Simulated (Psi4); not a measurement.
# CH2Se (methaneselone): M06-L/def2-TZVPP

What is the vertical singlet–triplet gap of CH2Se (methaneselone) at M06-L/def2-TZVPP? Input form: a Python script.

Program for the calculation: Psi4 1.11.

## Step 1: The molecule

The species is CH2Se (4 atoms), meant as a singlet with charge 0. As SMILES, `C=[Se]`. The shape is that of a PBE0-D4/def2-TZVP optimisation.

Bond lengths: C1–Se2 1.741 Å, C1–H3 1.087 Å, C1–H4 1.087 Å. Angles: Se2–C1–H3 121.8°, Se2–C1–H4 121.8°, H3–C1–H4 116.4°.

## Step 2: A single-point energy at M06-L/def2-TZVPP

job.py reads:

```python
import psi4

psi4.set_memory('2200 MB')
psi4.set_num_threads(1)
psi4.core.set_output_file('ch2se.out', False)

m = psi4.geometry("""
0 1
C     -0.129440    -0.027430    -0.068180
Se     1.384110     0.293380     0.729180
H     -0.586530    -1.013730    -0.053570
H     -0.668140     0.747780    -0.607410
symmetry c1
""")

options = {'basis': 'def2-TZVPP', 'reference': 'rks', 'puream': True, 'e_convergence': 1e-09, 'd_convergence': 1e-08, 'scf_type': 'pk', 'dft_radial_points': 99, 'dft_spherical_points': 590}
psi4.set_options(options)

energy_value, wavefunction = psi4.energy("m06-l", return_wfn=True)
psi4.oeprop(wavefunction, "WIBERG_LOWDIN_INDICES", "DIPOLE", "LOWDIN_CHARGES")
print(f'm06-l energy: {energy_value:.10f} Eh')
```

Run with:

```sh
$ python job.py
```

ch2se.out, cut to the lines that bear on the results:

```text
[...]
  Running in c1 symmetry.
[...]
  Nuclear repulsion =   82.595050733865449
[...]
  Multiplicity = 1
[...]
  Nalpha       = 21
  Nbeta        = 21
[...]
    Number of basis functions: 107
[...]
   @RKS iter   1: -2439.96515446358444   -1.89159e+00   2.01117e-02 ADIIS/DIIS
[...]
   @RKS iter  12: -2440.75117528220062    2.27374e-12   2.67475e-09 DIIS
[...]
    Orbital Energies [Eh]
    ---------------------
    Doubly Occupied:
       1A   -453.171017     2A    -57.949246     3A    -51.895886
       4A    -51.894315     5A    -51.891116     6A    -10.111885
       7A     -7.815264     8A     -5.708266     9A     -5.703586
      10A     -5.692126    11A     -2.021868    12A     -2.020740
      13A     -2.012229    14A     -2.008974    15A     -2.006993
      16A     -0.729509    17A     -0.560482    18A     -0.422087
      19A     -0.347834    20A     -0.279482    21A     -0.198484
[...]
  @RKS Final Energy: -2440.75117528220062
   => Energetics <=
    Nuclear Repulsion Energy =             82.5950507338654489
    One-Electron Energy =               -3560.7291326290460347
    Two-Electron Energy =                1130.6383556794201013
    DFT Exchange-Correlation Energy =     -93.2554490664401925
    Empirical Dispersion Energy =           0.0000000000000000
    VV10 Nonlocal Energy =                  0.0000000000000000
    Total Energy =                      -2440.7511752822006201
[...]
 Multipole Moments:
 ------------------------------------------------------------------------------------
     Multipole            Electronic (a.u.)      Nuclear  (a.u.)        Total (a.u.)
 ------------------------------------------------------------------------------------
 L = 1.  Multiply by 2.5417464519 to convert [e a0] to [Debye]
 Dipole X            :          5.5324259           -5.9909817           -0.4585558
 Dipole Y            :          1.1726659           -1.2698650           -0.0971991
 Dipole Z            :          2.9145787           -3.1561600           -0.2415814
 Magnitude           :                                                    0.5273354
[...]
```

On the terminal:

```text
m06-l energy: -2440.7511752822 Eh
```

Wall time 22 s (1 thread of Intel Xeon Platinum 8488C (Sapphire Rapids), shared host); peak memory 1 GiB.

## Step 3: The triplet: energy and forces at UM06-L/def2-TZVPP

ch2se.py reads:

```python
import psi4

psi4.set_memory(2200000000)
psi4.set_num_threads(1)
psi4.core.set_output_file('output.dat', False)

m = psi4.geometry("""
0 3
C     -0.129440    -0.027430    -0.068180
Se     1.384110     0.293380     0.729180
H     -0.586530    -1.013730    -0.053570
H     -0.668140     0.747780    -0.607410
units angstrom
symmetry c1
no_reorient
no_com
""")

psi4.set_options({
    'basis': 'def2-TZVPP',
    'reference': 'uks',
    'puream': True,
    'e_convergence': 1e-09,
    'd_convergence': 1e-08,
    'scf_type': 'pk',
    'dft_radial_points': 99,
    'dft_spherical_points': 590,
    'maxiter': 100,
})

result, w = psi4.gradient("m06-l", return_wfn=True)
psi4.oeprop(w, "WIBERG_LOWDIN_INDICES", "DIPOLE", "LOWDIN_CHARGES", title="M06-L")
print('gradient / Eh bohr^-1')
print(result.np.round(6))
print(f'energy = {w.energy():.10f} Eh')
```

Run with:

```sh
$ python ch2se.py
```

output.dat, cut to the lines that bear on the results:

```text
[...]
  Running in c1 symmetry.
[...]
  Nuclear repulsion =   82.595050733865449
[...]
  Multiplicity = 3
[...]
  Nalpha       = 22
  Nbeta        = 20
[...]
    Number of basis functions: 107
[...]
   @UKS iter   1: -2439.87435647297389   -1.80079e+00   2.00842e-02 ADIIS/DIIS
[...]
   @UKS iter  13: -2440.69911659771878   -2.72848e-12   2.47481e-09 DIIS
[...]
   @S^2 Observed:                2.009825761E+00
[...]
  @UKS Final Energy: -2440.69911659771878
   => Energetics <=
    Nuclear Repulsion Energy =             82.5950507338654489
    One-Electron Energy =               -3560.1281509487143921
    Two-Electron Energy =                1130.1252449835710649
    DFT Exchange-Correlation Energy =     -93.2912613664405939
    Empirical Dispersion Energy =           0.0000000000000000
    VV10 Nonlocal Energy =                  0.0000000000000000
    Total Energy =                      -2440.6991165977187848
[...]
  -Total Gradient:
     Atom            X                  Y                   Z
    ------   -----------------  -----------------  -----------------
       1        0.041598173835     0.008821192979     0.021913511805
       2       -0.035991290343    -0.007628923090    -0.018960657515
       3       -0.002650522315    -0.003560322077    -0.000535277648
       4       -0.002923840893     0.002374955164    -0.002400424660
[...]
 Multipole Moments:
 ------------------------------------------------------------------------------------
     Multipole            Electronic (a.u.)      Nuclear  (a.u.)        Total (a.u.)
 ------------------------------------------------------------------------------------
 L = 1.  Multiply by 2.5417464519 to convert [e a0] to [Debye]
 Dipole X            :        -85.1791353           85.0914006           -0.0877347
 Dipole Y            :        -18.0548837           18.0362831           -0.0186006
 Dipole Z            :        -44.8744263           44.8281965           -0.0462298
 Magnitude           :                                                    0.1008987
[...]
```

On the terminal:

```text
gradient / Eh bohr^-1
[[ 0.041598  0.008821  0.021914]
 [-0.035991 -0.007629 -0.018961]
 [-0.002651 -0.00356  -0.000535]
 [-0.002924  0.002375 -0.0024  ]]
energy = -2440.6991165977 Eh
```

Wall time 43 s (1 thread of Intel Xeon Platinum 8488C (Sapphire Rapids), shared host); peak memory 1 GiB.

## Step 4: Outcome

Level: M06-L/def2-TZVPP.

```
                                        quantity           value
                           singlet: total energy  -2440.75118 Eh
                          singlet: dipole moment          1.34 D
                            singlet: HOMO energy        -5.40 eV
                            singlet: LUMO energy        -3.37 eV
                          singlet: HOMO–LUMO gap         2.03 eV
                           triplet: total energy  -2440.69912 Eh
                          triplet: dipole moment          0.26 D
     triplet: HOMO energy (highest over α and β)        -3.98 eV
                                   triplet: ⟨S²⟩           2.010
               triplet: largest force on an atom      2.460 eV/Å
vertical energy of the triplet above the singlet        1.417 eV
```

At this shape the triplet lies 1.42 eV (137 kJ/mol) above the singlet.
